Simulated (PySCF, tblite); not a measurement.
**C6H3BrNS radical: geometry, infrared bands and EPR parameters**

Aim: predict the infrared bands and EPR parameters of C6H3BrNS radical (`Brc1cc2[nH]c[c]c2s1`).

The runs use tblite 0.8.0 and PySCF 2.14.0, with density-fitted response routines of our own; the level of theory stands in each step. All values are computed, except where a source is named. Atoms are numbered from 0 throughout.

### 1 Starting geometry

12 atoms, charge 0, multiplicity 2; geometry from: force field or distance geometry start.

Bonds of the start (Å): Br0–C1 1.92, C1–C2 1.35, C2–C3 1.36, C3–N4 1.38, N4–C5 1.34, C5–C6 1.38, C6–C7 1.38, C7–S8 1.88, S8–C1 1.88, C7–C3 1.36, C2–H9 1.11, N4–H10 1.05, C5–H11 1.08.

### 2 Optimising the geometry with GFN2-xTB

The job: settings as JSON, then the geometry in Å.

```
{"job": {"kind": "relax", "xc": "GFN2-xTB", "basis": "xTB"}, "charge": 0, "multiplicity": 2}
Br     4.101000     0.162300    -0.107000
C      2.198400     0.390800     0.015300
C      1.257600    -0.559400    -0.199400
C     -0.049000    -0.205800    -0.068100
N     -1.289100    -0.799800    -0.169700
C     -2.256900     0.092600     0.104500
C     -1.678900     1.307200     0.420300
C     -0.324600     1.073200     0.313000
S      1.320100     1.974100     0.503100
H      1.561000    -1.588500    -0.498000
H     -1.513800    -1.783300    -0.445200
H     -3.324700    -0.064200     0.105100
```

Run with:

```
> OMP_NUM_THREADS=1 python probes_run.py task.json out
```

The driver reads the jobs from task.json and runs them one after another.

Log:

```text
step      E/eV     max force
  0    -666.00939    4.574
  1    -666.45334    1.539
  2    -666.57081    0.941
  3    -666.63937    0.796
  4    -666.67643    0.615
  5    -666.71730    0.342
  6    -666.72601    0.245
  7    -666.73067    0.238
  8    -666.73450    0.215
  9    -666.73822    0.190
 10    -666.74120    0.161
 11    -666.74403    0.161
 12    -666.74669    0.161
 13    -666.74841    0.106
 14    -666.74903    0.064
 15    -666.74925    0.055
 16    -666.74939    0.039
 17    -666.74948    0.028
 18    -666.74953    0.027
 19    -666.74957    0.020
 20    -666.74959    0.012
 21    -666.74960    0.012
 22    -666.74961    0.011
 23    -666.74962    0.008
```

The steps of the relaxation:

```tsv
step	energy from step 0 (eV)	largest force (eV/Å)
0	0.0000	4.5738
1	-0.4439	1.5386
2	-0.5614	0.9408
3	-0.6300	0.7962
4	-0.6670	0.6147
5	-0.7079	0.3422
6	-0.7166	0.2448
7	-0.7213	0.2385
8	-0.7251	0.2154
9	-0.7288	0.1900
10	-0.7318	0.1610
11	-0.7346	0.1607
12	-0.7373	0.1615
13	-0.7390	0.1059
14	-0.7396	0.0637
15	-0.7399	0.0554
16	-0.7400	0.0392
17	-0.7401	0.0280
18	-0.7401	0.0267
19	-0.7402	0.0202
20	-0.7402	0.0122
21	-0.7402	0.0123
22	-0.7402	0.0114
23	-0.7402	0.0081
```

Close pairs (by a distance rule), those that changed most:

```tsv
bond	before (Å)	after (Å)	change (Å)
C7–S8	1.885	1.724	-0.161
C1–S8	1.875	1.749	-0.127
C2–C3	1.360	1.408	+0.048
C3–C7	1.363	1.409	+0.046
Br0–C1	1.920	1.878	-0.042
N4–H10	1.046	1.007	-0.039
C2–H9	1.114	1.075	-0.039
N4–C5	1.345	1.377	+0.032
```

The end geometry stands in the next job.

### 3 Infrared spectrum with GFN2-xTB

The job: settings as JSON, then the geometry in Å.

```
{"job": {"kind": "ir", "xc": "GFN2-xTB", "basis": "xTB"}, "charge": 0, "multiplicity": 2}
Br     3.979408     0.331549    -0.056620
C      2.103772     0.386981     0.027668
C      1.266806    -0.655336    -0.231069
C     -0.073933    -0.255370    -0.070759
N     -1.314320    -0.807391    -0.178096
C     -2.245748     0.159895     0.125373
C     -1.588554     1.313254     0.421735
C     -0.220391     1.093430     0.309861
S      1.306253     1.878380     0.471594
H      1.597697    -1.637188    -0.515760
H     -1.515018    -1.759326    -0.436146
H     -3.294775    -0.049564     0.106194
```

Log:

```text
mode    cm-1     km/mol
  1      99.3      1.25
  2     163.1      0.89
  3     238.5      1.29
  4     263.6      0.05
  5     267.2      4.17
  6     406.1      7.95
  7     407.5     15.36
  8     429.7     23.26
  9     504.6     43.81
 10     535.7      1.03
 11     595.1      8.08
 12     642.8      2.49
 13     738.0      2.11
 14     745.8     13.83
 15     773.8     10.04
 16     861.1      6.13
 17     880.2     11.86
 18    1031.8     12.11
 19    1091.1     16.49
 20    1133.6     28.42
 21    1190.6     19.69
 22    1283.6     32.35
 23    1341.1      2.30
 24    1401.5      4.12
 25    1460.4     47.31
 26    1490.0      5.33
 27    1547.9     20.22
 28    3137.0      7.09
 29    3185.9      5.51
 30    3468.8     20.21
```

The strongest bands and the atoms that carry them (share of the mass-weighted mode):

```tsv
cm⁻¹	km/mol	atoms
430	23.3	N4 27 %, C1 23 %, C2 15 %, H10 10 %
505	43.8	H10 63 %, C6 11 %, C5 11 %
1134	28.4	H9 49 %, H10 18 %, H11 11 %
1191	19.7	H11 29 %, H9 14 %, N4 13 %
1284	32.4	N4 35 %, C5 26 %, H10 20 %
1460	47.3	C5 40 %, C6 36 %
1548	20.2	C3 58 %, C2 18 %, N4 15 %
3469	20.2	H10 93 %
```

### 4 g tensor and hyperfine couplings: B3LYP/def2-TZVP-core+pcH-1

Settings changed since step 3:

```diff
@@ -1,2 +1,2 @@
-{"job": {"kind": "ir", "xc": "GFN2-xTB", "basis": "xTB"}, "charge": 0, "multiplicity": 2}
+{"job": {"kind": "epr", "basis": "pcH-1"}, "charge": 0, "multiplicity": 2}
 Br     3.979408     0.331549    -0.056620
```

Method: UKS B3LYP, def2-TZVP-core on Br, pcH-1 on C H N S, non-relativistic, mean-field spin-orbit, GIAO.

Log:

```text
UKS, coarse grid
  cycle   1  E = -3257.26229847  |g| = 1.64e+00
  cycle   2  E = -3254.51344513  |g| = 1.90e+00
  cycle   3  E = -3251.44022390  |g| = 2.55e+00
  cycle   4  E = -3257.12246473  |g| = 7.45e-01
  cycle   5  E = -3257.31637464  |g| = 5.57e-01
  cycle   6  E = -3257.46876791  |g| = 1.27e-01
  cycle   7  E = -3257.47195294  |g| = 1.06e-01
  cycle   8  E = -3257.47808092  |g| = 2.48e-02
  cycle   9  E = -3257.47843014  |g| = 1.37e-02
  cycle  10  E = -3257.47853891  |g| = 7.74e-03
  cycle  11  E = -3257.47859164  |g| = 2.90e-03
  cycle  12  E = -3257.47860065  |g| = 2.03e-03
  cycle  13  E = -3257.47860651  |g| = 9.91e-04
UKS, final grid
  cycle   1  E = -3257.47860878  |g| = 1.46e-03
  cycle   2  E = -3257.47860612  |g| = 2.81e-03
  cycle   3  E = -3257.47861027  |g| = 3.88e-04
  cycle   4  E = -3257.47861039  |g| = 1.90e-04
  cycle   5  E = -3257.47861051  |g| = 1.67e-04
  cycle   6  E = -3257.47861054  |g| = 4.25e-05
  cycle   7  E = -3257.47861054  |g| = 1.93e-05
E = -3257.47861054 Eh   <S^2> = 0.7569 (exact 0.7500)
g shifts (ppm)      1          2          3
  rmc          -166       -166       -166
  gc             22        -34         20
  oz_so        -690        655        914
  total        -834        455        768
hyperfine (MHz)  atom isotope    a_iso     a_fc   dipolar eigenvalues
    0  79Br      -0.03       0.11     -2.02      0.05      1.97
    1   13C       4.27       4.24     -1.13      0.14      0.99
    2   13C       1.40       1.41     -1.57     -0.59      2.16
    3   13C      43.42      43.45     -5.18     -3.79      8.97
    4   14N      20.36      20.37     -2.71     -0.60      3.30
    5   13C      72.16      72.16    -15.25     -0.48     15.73
    6   13C     526.77     526.86    -76.46    -59.37    135.83
    7   13C      19.50      19.51    -12.19     -5.31     17.51
    8   33S      -2.03      -2.06     -2.03     -1.22      3.25
    9    1H       8.13       8.14     -1.24     -0.59      1.83
   10    1H      10.31      10.32     -3.35     -1.02      4.37
   11    1H      19.07      19.07     -6.01     -4.72     10.74
```

Run time: 5.1 min. Hardware: 1 thread of Arm Neoverse V2, shared host; peak memory 1.5 GiB.

Principal g values 2.00149, 2.00277, 2.00309; g(iso) = 2.00245, against 2.00232 for a free electron.

Hyperfine couplings, nucleus by nucleus at this fixed geometry (no averaging over rotations):

```tsv
nuclei	isotope	a(iso) (MHz)	a(iso) (G, at g = 2.0023)	largest dipolar term (MHz)
C6	13C	526.8	188.0	135.8
C5	13C	72.2	25.7	15.7
C3	13C	43.4	15.5	9.0
N4	14N	20.4	7.3	3.3
C7	13C	19.5	7.0	17.5
H11	1H	19.1	6.8	10.7
H10	1H	10.3	3.7	4.4
H9	1H	8.1	2.9	1.8
C1	13C	4.3	1.5	-1.1
S8	33S	-2.0	-0.7	3.3
C2	13C	1.4	0.5	2.2
Br0	79Br	0.0	0.0	-2.0
```

Mulliken spin populations:

```tsv
atom	value (e)
Br0	0.00
C1	0.01
C2	0.00
C3	0.05
N4	0.02
C5	-0.07
C6	1.03
C7	-0.06
S8	0.01
H9	0.00
H10	0.01
H11	0.01
```

In first order the couplings over 0.8 MHz of 14N, 1H give 24 distinct lines over 27.9 G.

Orbitals, density, ELF and potential are computed afterwards from the orbital file.

ELF in a plane through or near 12 of the atoms.

Ten even steps from '0' (0.00) to '9' (1.00):
```
0000000000000000000000000000
0000000000110000000000000000
0000000013542000121000000000
0000000048985001577400000000
0000000058766103798610000000
0001220047354536888510000000
0014674015575848257300000000
0026887127537278127312100000
0026722663631773372599910000
0026456775331672159799920000
0025465664957357585799910000
0015756524484628435269700000
0014788203865425785000000000
0002465007998004998100000000
0000121008999004998300000000
0000000007998001897100000000
0000000002772000130000000000
0000000000000000000000000000
0000000000000000000000000000
0000000000000000000000000000
```
The map spans 13.2 Å across and 8.9 Å up, centred on the molecule. Atoms in the plane (x, y in Å): Br0 (-4.0, 0.1), C1 (-2.1, 0.3), C2 (-1.2, -0.8), C3 (0.1, -0.3), N4 (1.4, -0.7), C5 (2.2, 0.3), C6 (1.5, 1.5), C7 (0.2, 1.1), S8 (-1.4, 1.9), H9 (-1.5, -1.8), H10 (1.6, -1.7), H11 (3.3, 0.2).

log10 of the density (e/Å³) in the same plane.

Ten even steps from ' ' (-4.0) to '@' (2.0):
```
                  ........                              
              ....::::::::............                  
              ::----====--::::::::::::....              
        ......--==++++++++==----====----::              
    ....::::::--==++******++====++++==----..            
    ::::------==++**%%%%**++++++****++==--::..          
  ..::--========++**%%@@********##%%**++==::::          
  ::--==++++++++++********##@@######**++====--..        
..::==++**####****##****++**##******##****++==::..      
..::==++**@@@@****@@##******##******@@####++==::..      
..::==++**@@%%******##****##@@**####******++==::..      
..::--++******++++**##@@########@@##**++++==--..        
  ..--====++++====++**##**++++**####++==--::::          
  ..::----====--==++****++====++**##++==::....          
    ..::::--------==****++----==++++==--::              
      ....::::::::--======--::--====--::..              
              ....::------::..::::::::..                
                  ........                              
                                                        
                                                        
```
The map spans 13.2 Å across and 8.9 Å up, centred on the molecule. Atoms in the plane (x, y in Å): Br0 (-4.0, 0.1), C1 (-2.1, 0.3), C2 (-1.2, -0.8), C3 (0.1, -0.3), N4 (1.4, -0.7), C5 (2.2, 0.3), C6 (1.5, 1.5), C7 (0.2, 1.1), S8 (-1.4, 1.9), H9 (-1.5, -1.8), H10 (1.6, -1.7), H11 (3.3, 0.2).

On the surface of density 0.002 e/bohr³ the electrostatic potential runs from -0.67 V near C6 to 2.53 V near H10.

The spin density lies nearest to C6 80 %.

### 5 Results

| quantity | value |
| --- | --- |
| strongest single infrared mode (GFN2-xTB) | 1460 cm⁻¹, 47 km/mol |
| zero-point energy (GFN2-xTB) | 44.8 kcal/mol |
| g(iso) (B3LYP) | 2.00245 |
| ⟨S²⟩ | 0.757 (exact 0.75) |
| largest a(iso) | 13C on C6, 526.8 MHz |
| potential on the surface of density 0.002 e/bohr³, 1st and 99th percentile | -0.67 V and 2.53 V |

In words: Relaxing lowered the energy by 0.740 eV in 23 steps; the close pair that moved most is C7–S8, from 1.885 to 1.724 Å. All 30 modes are real, so the xTB geometry is a minimum. The strongest single mode, at 1460 cm⁻¹, moves mainly C5 and C6. GFN2-xTB is a fitted tight-binding method: band positions and strengths are rough. Its intensities can rank the bands wrongly. C6 carries the largest spin population, 1.03 e. The isotropic g lies 0.1 ppt above the free-electron value. The hyperfine terms hold no scalar relativity, which the heavier nuclei need. The conformer search found further structures of the same energy, which may be mirror or relabelled copies of this one.
